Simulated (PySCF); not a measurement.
# C6H8AsN: a tour of settings, part 2 of 2

PySCF 2.14.0. Atoms count from 0.

### 6 J couplings: BHandHLYP/def2-SVPD

The job: settings as JSON, then the geometry in Å.

```
{"job": {"kind": "j", "xc": "BHandHLYP", "basis": "def2-SVPD", "scf": {"aux": "def2-universal-jkfit"}}, "charge": 0, "multiplicity": 1}
As     2.847013    -0.163796     0.465726
C      1.454032    -0.460450    -0.941162
C      0.097605    -0.147738    -0.431450
C     -0.431245     1.137495    -0.519469
C     -1.683078     1.386107     0.015384
N     -2.418113     0.465089     0.615847
C     -1.919084    -0.756569     0.702413
C     -0.679353    -1.114167     0.202344
H      2.062104    -0.846384     1.547947
H      2.277485     1.150572     0.914513
H      1.527822    -1.504960    -1.255602
H      1.712608     0.174382    -1.792975
H      0.130902     1.926662    -1.000758
H     -2.123073     2.373972    -0.035089
H     -2.547645    -1.482986     1.201615
H     -0.315581    -2.128285     0.299306
```

Level: BHandHLYP/def2-SVPD indirect spin-spin coupling, non-relativistic, gas phase.

The log of the run:

```text
final grid: 134296 points
cycle   1  E = -2523.3583979141  dE =  7.551e-01  |g| = 3.526e-01  |ddm| = 9.184e+00
cycle   2  E = -2523.3798800497  dE = -2.148e-02  |g| = 2.794e-01  |ddm| = 3.160e+00
cycle   3  E = -2523.3945304503  dE = -1.465e-02  |g| = 8.713e-02  |ddm| = 2.317e+00
cycle   4  E = -2523.3960578069  dE = -1.527e-03  |g| = 3.590e-02  |ddm| = 5.165e-01
cycle   5  E = -2523.3963646286  dE = -3.068e-04  |g| = 7.378e-03  |ddm| = 1.565e-01
cycle   6  E = -2523.3963805745  dE = -1.595e-05  |g| = 2.155e-03  |ddm| = 2.341e-02
cycle   7  E = -2523.3963817971  dE = -1.223e-06  |g| = 6.396e-04  |ddm| = 5.687e-03
cycle   8  E = -2523.3963819541  dE = -1.570e-07  |g| = 2.142e-04  |ddm| = 6.264e-03
cycle   9  E = -2523.3963819685  dE = -1.442e-08  |g| = 6.604e-05  |ddm| = 1.495e-03
cycle  10  E = -2523.3963819703  dE = -1.787e-09  |g| = 2.346e-05  |ddm| = 3.391e-04
cycle  11  E = -2523.3963819705  dE = -2.019e-10  |g| = 8.122e-06  |ddm| = 8.213e-05
converged SCF energy = -2523.3963819705

Indirect spin-spin couplings (Hz)
  i      j    bonds     total        FC       PSO       DSO        SD
  1 C    2 C    1    115.666   116.822    -1.501     0.345         -
  1 C    3 C    2     -0.455    -0.305    -0.203     0.053         -
  1 C    4 C    3      8.570     8.511     0.099    -0.039         -
  1 C    5 N    4      2.280     2.201     0.020     0.021     0.038
  1 C    6 C    3      8.567     8.507     0.099    -0.040         -
  1 C    7 C    2     -0.453    -0.303    -0.203     0.053         -
  1 C    8 H    2     -3.601    -3.614     0.062    -0.048         -
  1 C    9 H    2     -3.608    -3.621     0.062    -0.049         -
  1 C   10 H    1    184.380   182.290     0.827     1.262         -
  1 C   11 H    1    184.381   182.292     0.827     1.262         -
  1 C   12 H    3      7.105     6.974    -0.116     0.247         -
  1 C   13 H    4      0.252     0.254     0.235    -0.237         -
  1 C   14 H    4      0.252     0.254     0.235    -0.237         -
  1 C   15 H    3      7.102     6.971    -0.116     0.247         -
  2 C    3 C    1    157.038   163.212    -6.488     0.313         -
  2 C    4 C    2    -16.943   -17.098     0.122     0.033         -
  2 C    5 N    3    -13.107   -11.113    -0.254    -0.002    -1.738
  2 C    6 C    2    -16.942   -17.096     0.122     0.033         -
  2 C    7 C    1    157.024   163.199    -6.488     0.313         -
  2 C    8 H    3      4.518     4.221    -0.159     0.456         -
  2 C    9 H    3      4.570     4.270    -0.159     0.459         -
  2 C   10 H    2    -10.079    -9.931    -0.314     0.166         -
  2 C   11 H    2    -10.081    -9.933    -0.314     0.167         -
  2 C   12 H    2     -6.072    -4.820    -1.147    -0.105         -
  2 C   13 H    3     10.543    10.735     0.219    -0.411         -
  2 C   14 H    3     10.544    10.736     0.219    -0.411         -
  2 C   15 H    2     -6.083    -4.831    -1.148    -0.104         -
  3 C    4 C    1    159.768   166.148    -6.648     0.268         -
  3 C    5 N    2     10.668     9.609    -0.032     0.012     1.079
  3 C    6 C    3     29.905    29.382     0.511     0.012         -
  3 C    7 C    2    -15.575   -15.715     0.119     0.021         -
  3 C    9 H    4      0.221    -0.145    -0.170     0.536         -
  3 C   10 H    3      9.083     9.195     0.193    -0.305         -
  3 C   11 H    3      6.869     6.922    -0.312     0.259         -
  3 C   12 H    1    217.922   216.798     0.046     1.078         -
  3 C   13 H    2      4.373     5.495    -0.838    -0.284         -
  3 C   14 H    4     -5.319    -5.197     0.319    -0.441         -
  3 C   15 H    3      9.654     9.826     0.277    -0.449         -
  4 C    5 N    1    -33.979   -38.059     5.369    -0.096    -1.193
  4 C    6 C    2    -24.266   -24.117    -0.113    -0.036         -
  4 C    7 C    3     29.914    29.391     0.511     0.012         -
  4 C    9 H    5      0.374     0.176     0.005     0.193         -
  4 C   10 H    4     -0.569    -0.501     0.200    -0.269         -
  4 C   11 H    4     -1.339    -1.342     0.153    -0.150         -
  4 C   12 H    2     -3.747    -2.459    -1.056    -0.232         -
  4 C   13 H    1    236.801   236.162    -0.369     1.008         -
  4 C   14 H    3     16.507    16.895     0.221    -0.609         -
  4 C   15 H    4     -4.248    -4.195     0.376    -0.428         -
  5 N    6 C    1    -33.986   -38.066     5.369    -0.096    -1.193
  5 N    7 C    2     10.668     9.609    -0.032     0.012     1.079
  5 N   10 H    5     -0.963    -1.045    -0.043     0.098     0.027
  5 N   11 H    5     -0.960    -1.042    -0.043     0.098     0.027
  5 N   12 H    3     -3.606    -3.838    -0.021     0.206     0.048
  5 N   13 H    2     -8.427    -9.509     1.055     0.116    -0.088
  5 N   14 H    2     -8.433    -9.515     1.054     0.116    -0.088
  5 N   15 H    3     -3.605    -3.837    -0.021     0.206     0.048
  6 C    7 C    1    159.771   166.151    -6.648     0.268         -
  6 C    8 H    5      0.378     0.180     0.006     0.192         -
  6 C   10 H    4     -1.344    -1.346     0.153    -0.151         -
  6 C   11 H    4     -0.566    -0.497     0.200    -0.269         -
  6 C   12 H    4     -4.247    -4.194     0.376    -0.428         -
  6 C   13 H    3     16.506    16.894     0.221    -0.609         -
  6 C   14 H    1    236.786   236.147    -0.369     1.008         -
  6 C   15 H    2     -3.739    -2.452    -1.056    -0.232         -
  7 C    8 H    4      0.215    -0.150    -0.171     0.536         -
  7 C   10 H    3      6.866     6.919    -0.311     0.258         -
  7 C   11 H    3      9.081     9.194     0.193    -0.305         -
  7 C   12 H    3      9.653     9.825     0.277    -0.449         -
  7 C   13 H    4     -5.321    -5.198     0.319    -0.441         -
  7 C   14 H    2      4.370     5.493    -0.839    -0.284         -
  7 C   15 H    1    217.933   216.809     0.046     1.078         -
  8 H    9 H    2    -16.061   -15.999     0.262    -0.325         -
  8 H   10 H    3      1.811     1.803     0.173    -0.166         -
  8 H   11 H    3      9.513    11.654     1.190    -3.332         -
  8 H   12 H    5     -0.378     0.050     0.423    -0.851         -
  8 H   14 H    6      0.439    -0.025     0.147     0.317         -
  8 H   15 H    5      1.460     0.055    -0.804     2.210         -
  9 H   10 H    3      9.485    11.626     1.190    -3.330         -
  9 H   11 H    3      1.745     1.750     0.179    -0.185         -
  9 H   12 H    5      1.456     0.056    -0.797     2.197         -
  9 H   13 H    6      0.440    -0.024     0.147     0.317         -
  9 H   15 H    5     -0.371     0.048     0.419    -0.838         -
 10 H   11 H    2    -14.239   -14.833     1.835    -1.241         -
 10 H   12 H    4     -0.713    -0.498     1.023    -1.237         -
 10 H   13 H    5      0.271     0.572     0.935    -1.236         -
 10 H   14 H    5      0.277     0.350     0.599    -0.672         -
 10 H   15 H    4      0.257    -0.641    -1.125     2.023         -
 11 H   12 H    4      0.256    -0.642    -1.127     2.025         -
 11 H   13 H    5      0.277     0.349     0.599    -0.672         -
 11 H   14 H    5      0.270     0.572     0.935    -1.237         -
 11 H   15 H    4     -0.710    -0.496     1.023    -1.238         -
 12 H   13 H    3      5.198     5.256     0.192    -0.251         -
 12 H   14 H    5      0.877     1.421     1.326    -1.869         -
 13 H   14 H    4     -1.803    -1.196     1.436    -2.043         -
 13 H   15 H    5      0.876     1.420     1.326    -1.869         -
 14 H   15 H    3      5.198     5.256     0.193    -0.251         -
```

It took 57 s on 1 thread of Intel Xeon 6975P-C, shared host; peak memory 1 GiB.

This basis has no tight s functions, so the Fermi-contact terms are rough.

A choice of the couplings up to four bonds, sorted by the number of bonds, with means over like pairs; isotopes 13C, 1H, 15N:

| pair | bonds | J (Hz) | Fermi contact (Hz) | dihedral (°) |
| --- | --- | --- | --- | --- |
| C4–H13 | 1 | 236.8 | 236.2 | – |
| C3–H12 | 1 | 217.9 | 216.8 | – |
| C1–H10 | 1 | 184.4 | 182.3 | – |
| C3–C4 | 1 | 159.8 | 166.1 | – |
| C2–C3 | 1 | 157.0 | 163.2 | – |
| C1–C2 | 1 | 115.7 | 116.8 | – |
| C4–N5 | 1 | -34.0 | -38.1 | – |
| C4–C6 | 2 | -24.3 | -24.1 | – |
| C2–C4 | 2 | -16.9 | -17.1 | – |
| H8–H9 | 2 | -16.1 | -16.0 | – |
| C3–C7 | 2 | -15.6 | -15.7 | – |
| H10–H11 | 2 | -14.2 | -14.8 | – |
| C3–N5 | 2 | 10.7 | 9.6 | – |
| C2–H10 | 2 | -10.1 | -9.9 | – |
| N5–H13 | 2 | -8.4 | -9.5 | – |
| C2–H12 | 2 | -6.1 | -4.8 | – |
| C3–C6 | 3 | 29.9 | 29.4 | – |
| C4–H14 | 3 | 16.5 | 16.9 | 180 |
| C2–N5 | 3 | -13.1 | -11.1 | – |
| C2–H13 | 3 | 10.5 | 10.7 | 180 |
| C3–H15 | 3 | 9.7 | 9.8 | -180 |
| C1–C4 | 3 | 8.6 | 8.5 | -178 |
| C3–H10 | 3 | 8.0 | 8.1 | – |
| C1–H12 | 3 | 7.1 | 7.0 | 2 |
| H8–H10 | 3 | 5.6 | 6.7 | – |
| C3–H14 | 4 | -5.3 | -5.2 | – |
| C4–H15 | 4 | -4.2 | -4.2 | – |
| C1–N5 | 4 | 2.3 | 2.2 | – |
| H13–H14 | 4 | -1.8 | -1.2 | – |

The spin-dipole term was solved for some atoms only; pairs without it lack that part.

The response was solved for the nuclei of C, H, N alone, so couplings that need other nuclei can be missing.

Quadrupole couplings from the field gradients of the same density:

| atom | isotope | eQq/h (MHz) | η |
| --- | --- | --- | --- |
| As0 | 75As | -187.4 | 0.24 |
| N5 | 14N | -5.067 | 0.37 |

Joined with the shifts from before (B3LYP/6-31G*, unscaled), the couplings predict the line list below for 300 MHz. Couplings to quadrupolar nuclei are left out.

1H NMR δ 8.59 (d, J = 5.2 Hz, 2H), 6.90 (d, J = 5.2 Hz, 2H), 3.27 (t, J = 5.6 Hz, 2H), 2.55 (t, J = 5.6 Hz, 2H). The letters are first-order; like nuclei with unlike couplings give more lines.

### 7 Outcome

The summary covers parts 1 to 2.

| quantity | value |
| --- | --- |
| lowest singlet (LC-wPBE/ANO-RCC-VDZP) | 5.55 eV (223 nm), f = 0.020 |
| 13C shifts against TMS (B3LYP/6-31G*, means over atoms taken as alike) | 147.2, 141.8, 114.2, 30.1 ppm |
| 1H shifts against TMS (B3LYP/6-31G*, means over atoms taken as alike) | 8.59, 6.90, 3.27, 2.55 ppm |
| 15N shifts against NH3 (B3LYP/6-31G*) | 303.7 ppm |
| shieldings of As (B3LYP/6-31G*) | As0 1634.6 ppm |
| largest coupling of the table (BHandHLYP/def2-SVPD) | 1J(C,H) C4–H13, 236.8 Hz |
| property runs in this session | 5, of which 0 failed and 2 gave unsound results |

**Reading.** Single values in the summary come from the first run of each kind that ended normally (B3LYP/6-31G*; LC-wPBE/ANO-RCC-VDZP; BHandHLYP/def2-SVPD), which need not be the best level. The lowest singlet, at 5.55 eV, is HOMO−2→LUMO 0.79 and is weak. At B3LYP/6-31G*: The largest span, 641 ppm, is at N5, where the paramagnetic term is -377 ppm. NICS(1)zz of -26 ppm above the planar ring from C2 marks a diatropic (aromatic) ring current. Of the pairs tabulated at BHandHLYP/def2-SVPD, C4–H13 (mean over like pairs) couples most strongly (236.8 Hz; Fermi contact 236.2 Hz). Couplings across rotatable bonds belong to this one conformer; where others are populated, the observed values are averages. Spin-orbit coupling is left out, which matters for shieldings and couplings at and beside the heavy atoms. Couplings from bases without tight functions are rough.
